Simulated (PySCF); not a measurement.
**Solver options tried on GeP**

Do solver options change the result for GeP, or only the number of cycles?

The runs use PySCF 2.14.0; method and basis as typed in the scripts.

### Step 1. Starting geometry

GeP: 2 atoms, charge 0, spin multiplicity 2.

Bond lengths: Ge1–P2 2.002 Å.

### Step 2. Base script

The input, input.py:

```python
from pyscf import gto, scf

mol = gto.M(
    atom='Ge 0 0 0; P 0 0 2.002',
    basis='cc-pvdz-dk',
    charge=0,
    spin=1,
    verbose=4,
)
mf = scf.UHF(mol)
mf = mf.sfx2c1e()
mf.kernel()
mf.stability(internal=True, external=True)
mf.dip_moment()
print('orbital energies (hartree):', [e[max(0, n-3):n+3].round(4) for e, n in zip(mf.mo_energy, mol.nelec)])
```

Launch:

```bash
$ OMP_NUM_THREADS=1 python input.py
```

The log of this run is left out.

It gives: E(SCF) = -2438.500670 Eh, 14 cycles, ⟨S²⟩ = 0.780, μ = 1.86 D, internal unstable; real -> complex unstable; UHF/UKS -> GHF/GKS unstable.

The bond length is a typed value, not an optimised one. A lower solution of the same kind exists, so this energy is an upper bound.

### Step 3. Point-group symmetry on

Variant 1 changes point-group symmetry: off → on.

Edit input.py of step 2 so:

```diff
@@ -7,2 +7,3 @@
     spin=1,
+    symmetry=True,
     verbose=4,
```

Launch:

```bash
$ OMP_NUM_THREADS=1 python input.py
```

Output, cut to the lines that bear on the results:

```text
[lines on the frontier levels of each cycle are left out]
PySCF version 2.14.0

[INPUT] verbose = 4
[INPUT] num. atoms = 2
[INPUT] num. electrons = 47
[INPUT] charge = 0
[INPUT] spin (= nelec alpha-beta = 2S) = 1
[INPUT] symmetry True subgroup None
[INPUT] Mole.unit = angstrom
[INPUT] Symbol           X                Y                Z      unit          X                Y                Z       unit  Magmom
[INPUT]  1 Ge     0.000000000000   0.000000000000   0.000000000000 AA    0.000000000000   0.000000000000   0.000000000000 Bohr   0.0
[INPUT]  2 P      0.000000000000   0.000000000000   2.002000000000 AA    0.000000000000   0.000000000000   3.783231701379 Bohr   0.0

nuclear repulsion = 126.875654965834
point group symmetry = Coov
symmetry origin: [0.         0.         1.20741437]
symmetry axis x: [1. 0. 0.]
symmetry axis y: [0. 1. 0.]
symmetry axis z: [0. 0. 1.]
num. orbitals of irrep A1 = 19
num. orbitals of irrep E1x = 10
num. orbitals of irrep E1y = 10
num. orbitals of irrep E2x = 3
num. orbitals of irrep E2y = 3
number of shells = 11
number of NR pGTOs = 118
number of NR cGTOs = 45
basis = cc-pvdz-dk
ecp = {}

******** <class 'pyscf.x2c.sfx2c1e.sfX2C1eSymAdaptedUHF'> ********
method = sfX2C1eSymAdaptedUHF
initial guess = minao
damping factor = 0
level_shift factor = 0
DIIS = <class 'pyscf.scf.diis.CDIIS'>
diis_start_cycle = 1
diis_space = 8
diis_damp = 0
SCF conv_tol = 1e-09
SCF conv_tol_grad = None
SCF max_cycles = 50
direct_scf = True
direct_scf_tol = 1e-13
number electrons alpha = 24  beta = 23

******** <class 'pyscf.x2c.sfx2c1e.SpinFreeX2CHelper'> ********
approx = 1e
xuncontract = 1
Freeze 0 electrons in irreps []
    47 free electrons in irreps A1 E1x E1y E2x E2y
Set gradient conv threshold to 3.16228e-05
init E= -2438.58510413337

cycle= 1 E= -2438.45603775402  delta_E= 0.129  |g|= 0.203  |ddm|= 0.988
cycle= 2 E= -2438.46850528222  delta_E= -0.0125  |g|= 0.194  |ddm|= 0.452
cycle= 3 E= -2438.49946331971  delta_E= -0.031  |g|= 0.0268  |ddm|= 0.209
cycle= 4 E= -2438.50063157132  delta_E= -0.00117  |g|= 0.00689  |ddm|= 0.0556
cycle= 5 E= -2438.50070289711  delta_E= -7.13e-05  |g|= 0.00209  |ddm|= 0.0133
cycle= 6 E= -2438.5007155764  delta_E= -1.27e-05  |g|= 0.00132  |ddm|= 0.00471
cycle= 7 E= -2438.50072577167  delta_E= -1.02e-05  |g|= 0.00128  |ddm|= 0.00394
cycle= 8 E= -2438.50073004336  delta_E= -4.27e-06  |g|= 0.0013  |ddm|= 0.0016
cycle= 9 E= -2438.50070620267  delta_E= 2.38e-05  |g|= 0.00113  |ddm|= 0.0098
cycle= 10 E= -2438.50067643734  delta_E= 2.98e-05  |g|= 0.00061  |ddm|= 0.0211
cycle= 11 E= -2438.50067018207  delta_E= 6.26e-06  |g|= 0.000152  |ddm|= 0.0145
cycle= 12 E= -2438.50067007553  delta_E= 1.07e-07  |g|= 4.29e-05  |ddm|= 0.00254
cycle= 13 E= -2438.5006700791  delta_E= -3.57e-09  |g|= 1.81e-05  |ddm|= 0.000218
cycle= 14 E= -2438.50067007996  delta_E= -8.64e-10  |g|= 7.6e-06  |ddm|= 5.93e-05
Extra cycle  E= -2438.50067008004  delta_E= -7.32e-11  |g|= 4.49e-06  |ddm|= 1.56e-05
converged SCF energy = -2438.50067008004  <S^2> = 0.78040935  2S+1 = 2.0301816
uhf_internal: lowest eigs of H = [-0.04678061  0.19279222  0.50044679]
<class 'pyscf.x2c.sfx2c1e.sfX2C1eSymAdaptedUHF'> wavefunction has an internal instability
uhf_real2complex: lowest eigs of H = [0.14722746 0.15564922 0.2076955 ]
<class 'pyscf.x2c.sfx2c1e.sfX2C1eSymAdaptedUHF'> wavefunction is stable in the real -> complex stability analysis
uhf_external: lowest eigs of H = [-2.31090322e-02  3.98242023e-07  1.50094185e-01]
<class 'pyscf.x2c.sfx2c1e.sfX2C1eSymAdaptedUHF'> wavefunction has an UHF/UKS -> GHF/GKS instability
Dipole moment(X, Y, Z, Debye):  0.00000,  0.00000, -1.86296
orbital energies (hartree): [array([-0.3942, -0.3246, -0.3246,  0.0378,  0.0378,  0.1733]), array([-0.4809, -0.3214, -0.3214, -0.042 ,  0.0519,  0.0519])]
```

It took 1.2 s on 1 thread of AMD EPYC 9R14, shared host.

Outcome: E(SCF) = -2438.500670 Eh (no change), 14 cycles, ⟨S²⟩ = 0.780, μ = 1.86 D, internal unstable; real -> complex stable; UHF/UKS -> GHF/GKS unstable (within the imposed point group only).

With symmetry on, only rotations that keep the point group are tested. A lower solution that breaks the symmetry may exist.

### Step 4. Damping 0.8

Variant 2 changes damping: none → 0.8.

Edit input.py of step 2 so:

```diff
@@ -11,2 +11,4 @@
 mf = mf.sfx2c1e()
+mf.damp = 0.8
+mf.diis_start_cycle = 8
 mf.kernel()
```

Launch:

```bash
$ OMP_NUM_THREADS=1 python input.py
```

Output:

```text
[... 7 set-up lines left out, the same as in an earlier log ...]
[INPUT] symmetry False subgroup None
[... 12 set-up lines left out, the same as in an earlier log ...]
******** <class 'pyscf.x2c.sfx2c1e.sfX2C1eUHF'> ********
method = sfX2C1eUHF
[... 1 set-up line left out, the same as in an earlier log ...]
damping factor = 0.8
[... 2 set-up lines left out, the same as in an earlier log ...]
diis_start_cycle = 8
[... 13 set-up lines left out, the same as in an earlier log ...]
init E= -2438.58510413337
[... the frontier-level lines of each cycle are left out ...]

cycle= 1 E= -2438.45603775401  delta_E= 0.129  |g|= 0.203  |ddm|= 0.988
cycle= 2 E= -2438.48259513357  delta_E= -0.0266  |g|= 0.121  |ddm|= 0.12
cycle= 3 E= -2438.49076177177  delta_E= -0.00817  |g|= 0.0845  |ddm|= 0.0623
cycle= 4 E= -2438.49412052784  delta_E= -0.00336  |g|= 0.0661  |ddm|= 0.0374
cycle= 5 E= -2438.49594847315  delta_E= -0.00183  |g|= 0.055  |ddm|= 0.026
cycle= 6 E= -2438.49713702522  delta_E= -0.00119  |g|= 0.0471  |ddm|= 0.02
cycle= 7 E= -2438.49798204258  delta_E= -0.000845  |g|= 0.0408  |ddm|= 0.0162
cycle= 8 E= -2438.50021948526  delta_E= -0.00224  |g|= 0.0171  |ddm|= 0.0654
cycle= 9 E= -2438.50060745975  delta_E= -0.000388  |g|= 0.00819  |ddm|= 0.0255
cycle= 10 E= -2438.50068915181  delta_E= -8.17e-05  |g|= 0.0056  |ddm|= 0.0159
cycle= 11 E= -2438.5007267027  delta_E= -3.76e-05  |g|= 0.00137  |ddm|= 0.00855
cycle= 12 E= -2438.50073551957  delta_E= -8.82e-06  |g|= 0.00135  |ddm|= 0.00324
cycle= 13 E= -2438.5007411807  delta_E= -5.66e-06  |g|= 0.00138  |ddm|= 0.00201
cycle= 14 E= -2438.50070675744  delta_E= 3.44e-05  |g|= 0.00114  |ddm|= 0.0136
cycle= 15 E= -2438.50067882379  delta_E= 2.79e-05  |g|= 0.00075  |ddm|= 0.0178
cycle= 16 E= -2438.50067054131  delta_E= 8.28e-06  |g|= 0.000291  |ddm|= 0.0149
cycle= 17 E= -2438.50067006741  delta_E= 4.74e-07  |g|= 7.76e-05  |ddm|= 0.00539
cycle= 18 E= -2438.5006700779  delta_E= -1.05e-08  |g|= 2.45e-05  |ddm|= 0.000677
cycle= 19 E= -2438.5006700799  delta_E= -2e-09  |g|= 7.09e-06  |ddm|= 0.000103
cycle= 20 E= -2438.50067008007  delta_E= -1.65e-10  |g|= 3.29e-06  |ddm|= 3.09e-05
Extra cycle  E= -2438.50067008008  delta_E= -7.28e-12  |g|= 2.29e-06  |ddm|= 6.33e-06
converged SCF energy = -2438.50067008008  <S^2> = 0.78041053  2S+1 = 2.0301828
uhf_internal: lowest eigs of H = [-0.04677464 -0.04028308 -0.04027017]
<class 'pyscf.x2c.sfx2c1e.sfX2C1eUHF'> wavefunction has an internal instability
uhf_real2complex: lowest eigs of H = [-0.00166566 -0.00165856  0.06197116]
<class 'pyscf.x2c.sfx2c1e.sfX2C1eUHF'> wavefunction has an real -> complex instability
uhf_external: lowest eigs of H = [-0.02998003 -0.02995203 -0.02308205]
<class 'pyscf.x2c.sfx2c1e.sfX2C1eUHF'> wavefunction has an UHF/UKS -> GHF/GKS instability
Dipole moment(X, Y, Z, Debye): -0.00000,  0.00000, -1.86298
orbital energies (hartree): [array([-0.3942, -0.3246, -0.3246,  0.0378,  0.0378,  0.1733]), array([-0.4809, -0.3214, -0.3214, -0.042 ,  0.0519,  0.0519])]
```

Wall time 1.4 s (1 thread of AMD EPYC 9R14, shared host).

Result: E(SCF) = -2438.500670 Eh (no change), 20 cycles, ⟨S²⟩ = 0.780, μ = 1.86 D, internal unstable; real -> complex unstable; UHF/UKS -> GHF/GKS unstable.

The script also starts DIIS later, which adds to the count of cycles.

### Step 5. DIIS space 12

Variant 3 changes DIIS space: default → 12.

Edit input.py of step 2 so:

```diff
@@ -11,2 +11,3 @@
 mf = mf.sfx2c1e()
+mf.diis_space = 12
 mf.kernel()
```

Launch:

```bash
$ OMP_NUM_THREADS=1 python input.py
```

Output:

```text
[... 27 set-up lines left out, the same as in an earlier log ...]
diis_space = 12
[... 12 set-up lines left out, the same as in an earlier log ...]
init E= -2438.58510413337
[... the frontier-level lines of each cycle are left out ...]

cycle= 1 E= -2438.45603775401  delta_E= 0.129  |g|= 0.203  |ddm|= 0.988
cycle= 2 E= -2438.46850528222  delta_E= -0.0125  |g|= 0.194  |ddm|= 0.452
cycle= 3 E= -2438.49946331971  delta_E= -0.031  |g|= 0.0268  |ddm|= 0.209
cycle= 4 E= -2438.50063157132  delta_E= -0.00117  |g|= 0.00689  |ddm|= 0.0556
cycle= 5 E= -2438.50070289711  delta_E= -7.13e-05  |g|= 0.00209  |ddm|= 0.0133
cycle= 6 E= -2438.5007155764  delta_E= -1.27e-05  |g|= 0.00132  |ddm|= 0.00471
cycle= 7 E= -2438.50072577167  delta_E= -1.02e-05  |g|= 0.00128  |ddm|= 0.00394
cycle= 8 E= -2438.50073004336  delta_E= -4.27e-06  |g|= 0.0013  |ddm|= 0.0016
cycle= 9 E= -2438.50070620267  delta_E= 2.38e-05  |g|= 0.00113  |ddm|= 0.0098
cycle= 10 E= -2438.50067598487  delta_E= 3.02e-05  |g|= 0.000594  |ddm|= 0.0217
cycle= 11 E= -2438.50067014235  delta_E= 5.84e-06  |g|= 0.000136  |ddm|= 0.0144
cycle= 12 E= -2438.50067007566  delta_E= 6.67e-08  |g|= 4.34e-05  |ddm|= 0.00207
cycle= 13 E= -2438.50067007962  delta_E= -3.97e-09  |g|= 1.27e-05  |ddm|= 0.00023
cycle= 14 E= -2438.50067008006  delta_E= -4.37e-10  |g|= 3.03e-06  |ddm|= 5.57e-05
Extra cycle  E= -2438.50067008008  delta_E= -1.64e-11  |g|= 1.56e-06  |ddm|= 6.32e-06
converged SCF energy = -2438.50067008008  <S^2> = 0.78041015  2S+1 = 2.0301824
uhf_internal: lowest eigs of H = [-0.04676405 -0.04028381 -0.04026356]
<class 'pyscf.x2c.sfx2c1e.sfX2C1eUHF'> wavefunction has an internal instability
uhf_real2complex: lowest eigs of H = [-0.0016658  -0.0016585   0.06197105]
<class 'pyscf.x2c.sfx2c1e.sfX2C1eUHF'> wavefunction has an real -> complex instability
uhf_external: lowest eigs of H = [-0.02998004 -0.02995195 -0.02308211]
<class 'pyscf.x2c.sfx2c1e.sfX2C1eUHF'> wavefunction has an UHF/UKS -> GHF/GKS instability
Dipole moment(X, Y, Z, Debye): -0.00000,  0.00000, -1.86301
orbital energies (hartree): [array([-0.3942, -0.3246, -0.3246,  0.0378,  0.0378,  0.1733]), array([-0.4809, -0.3214, -0.3214, -0.042 ,  0.0519,  0.0519])]
```

Run time: 1.4 s. Hardware: 1 thread of AMD EPYC 9R14, shared host.

Outcome: E(SCF) = -2438.500670 Eh (no change), 14 cycles, ⟨S²⟩ = 0.780, μ = 1.86 D, internal unstable; real -> complex unstable; UHF/UKS -> GHF/GKS unstable.

### Step 6. Level shift 0.5 hartree

Variant 4 changes level shift: none → 0.5 hartree.

Edit input.py of step 2 so:

```diff
@@ -11,2 +11,3 @@
 mf = mf.sfx2c1e()
+mf.level_shift = 0.5
 mf.kernel()
```

Launch:

```bash
$ OMP_NUM_THREADS=1 python input.py
```

Output, cut to the lines that bear on the results:

```text
[... 24 set-up lines left out, the same as in an earlier log ...]
level_shift factor = 0.5
[... 15 set-up lines left out, the same as in an earlier log ...]
init E= -2438.58510413337
[... the frontier-level lines of each cycle are left out ...]

cycle= 1 E= -2438.44059417623  delta_E= 0.145  |g|= 0.242  |ddm|= 0.945
cycle= 2 E= -2438.49395955199  delta_E= -0.0534  |g|= 0.071  |ddm|= 0.268
cycle= 3 E= -2438.49847522936  delta_E= -0.00452  |g|= 0.0355  |ddm|= 0.0769
cycle= 4 E= -2438.50006795417  delta_E= -0.00159  |g|= 0.0181  |ddm|= 0.0507
cycle= 5 E= -2438.50057105961  delta_E= -0.000503  |g|= 0.00829  |ddm|= 0.0315
cycle= 6 E= -2438.50068673976  delta_E= -0.000116  |g|= 0.00399  |ddm|= 0.017
cycle= 7 E= -2438.50071777189  delta_E= -3.1e-05  |g|= 0.0023  |ddm|= 0.00994
cycle= 8 E= -2438.50073104481  delta_E= -1.33e-05  |g|= 0.00165  |ddm|= 0.00572
cycle= 9 E= -2438.50074020008  delta_E= -9.16e-06  |g|= 0.00146  |ddm|= 0.00365
cycle= 10 E= -2438.5007431964  delta_E= -3e-06  |g|= 0.00139  |ddm|= 0.00148
[... 12 lines of further cycles left out ...]
cycle= 23 E= -2438.5006714245  delta_E= 1.37e-06  |g|= 0.000558  |ddm|= 0.00306
cycle= 24 E= -2438.50067060206  delta_E= 8.22e-07  |g|= 0.000449  |ddm|= 0.00281
cycle= 25 E= -2438.50067028979  delta_E= 3.12e-07  |g|= 0.000341  |ddm|= 0.00196
cycle= 26 E= -2438.5006701003  delta_E= 1.89e-07  |g|= 0.000273  |ddm|= 0.00178
cycle= 27 E= -2438.50067009574  delta_E= 4.56e-09  |g|= 0.000183  |ddm|= 0.000912
cycle= 28 E= -2438.50067010825  delta_E= -1.25e-08  |g|= 0.000107  |ddm|= 0.000436
cycle= 29 E= -2438.50067009615  delta_E= 1.21e-08  |g|= 7.39e-05  |ddm|= 0.000381
cycle= 30 E= -2438.50067008511  delta_E= 1.1e-08  |g|= 5.62e-05  |ddm|= 0.000344
cycle= 31 E= -2438.50067008146  delta_E= 3.64e-09  |g|= 4.06e-05  |ddm|= 0.000215
cycle= 32 E= -2438.50067008061  delta_E= 8.51e-10  |g|= 2.7e-05  |ddm|= 0.000125
Extra cycle  E= -2438.50067008175  delta_E= -1.14e-09  |g|= 1.53e-05  |ddm|= 4.53e-05
converged SCF energy = -2438.50067008175  <S^2> = 0.78036364  2S+1 = 2.0301366
uhf_internal: lowest eigs of H = [-0.04676714 -0.04030428 -0.04030256]
<class 'pyscf.x2c.sfx2c1e.sfX2C1eUHF'> wavefunction has an internal instability
uhf_real2complex: lowest eigs of H = [-0.00167625 -0.00167399  0.06199817]
<class 'pyscf.x2c.sfx2c1e.sfX2C1eUHF'> wavefunction has an real -> complex instability
uhf_external: lowest eigs of H = [-0.02997851 -0.02994941 -0.02308157]
<class 'pyscf.x2c.sfx2c1e.sfX2C1eUHF'> wavefunction has an UHF/UKS -> GHF/GKS instability
Dipole moment(X, Y, Z, Debye): -0.00000, -0.00000, -1.86278
orbital energies (hartree): [array([-0.3942, -0.3246, -0.3246,  0.0378,  0.0378,  0.1733]), array([-0.4809, -0.3214, -0.3214, -0.042 ,  0.0519,  0.0519])]
```

Run time: 1.5 s. Hardware: 1 thread of AMD EPYC 9R14, shared host.

Outcome: E(SCF) = -2438.500670 Eh (no change), 32 cycles, ⟨S²⟩ = 0.780, μ = 1.86 D, internal unstable; real -> complex unstable; UHF/UKS -> GHF/GKS unstable.

### Step 7. All runs together

```csv
run,E(SCF) (hartree),from base (eV),cycles,"gap, α spin (eV)",SCF dipole (D),after the SCF
base,-2438.500670,0,14,9.86,1.86,"unstable: internal, real -> complex, UHF/UKS -> GHF/GKS"
point-group symmetry on,-2438.500670,0.0000,14,9.86,1.86,"unstable: internal, UHF/UKS -> GHF/GKS (point group kept)"
damping 0.8,-2438.500670,0.0000,20,9.86,1.86,"unstable: internal, real -> complex, UHF/UKS -> GHF/GKS"
DIIS space 12,-2438.500670,0.0000,14,9.86,1.86,"unstable: internal, real -> complex, UHF/UKS -> GHF/GKS"
level shift 0.5 hartree,-2438.500670,0.0000,32,9.86,1.86,"unstable: internal, real -> complex, UHF/UKS -> GHF/GKS"
```

Wall time on 1 thread of AMD EPYC 9R14, shared host, start-up included: base 1.4 s; point-group symmetry on 1.2 s; damping 0.8 1.4 s; DIIS space 12 1.4 s; level shift 0.5 hartree 1.5 s.

Distance from each run's final energy (log10 hartree) by cycle:

```csv
run,cycle 1,cycle 2,cycle 3,cycle 5,cycle 8,cycle 12
base,-1.4,-1.5,-2.9,-4.5,-4.2,-8.3
point-group symmetry on,-1.4,-1.5,-2.9,-4.5,-4.2,-8.3
damping 0.8,-1.4,-1.7,-2.0,-2.3,-3.3,-4.2
DIIS space 12,-1.4,-1.5,-2.9,-4.5,-4.2,-8.4
level shift 0.5 hartree,-1.2,-2.2,-2.7,-4.0,-4.2,-4.1
```

No change of the SCF energy comes from point-group symmetry on or damping 0.8 or DIIS space 12 or level shift 0.5 hartree. The base needs 14 cycles and the run with level shift 0.5 hartree needs 32.
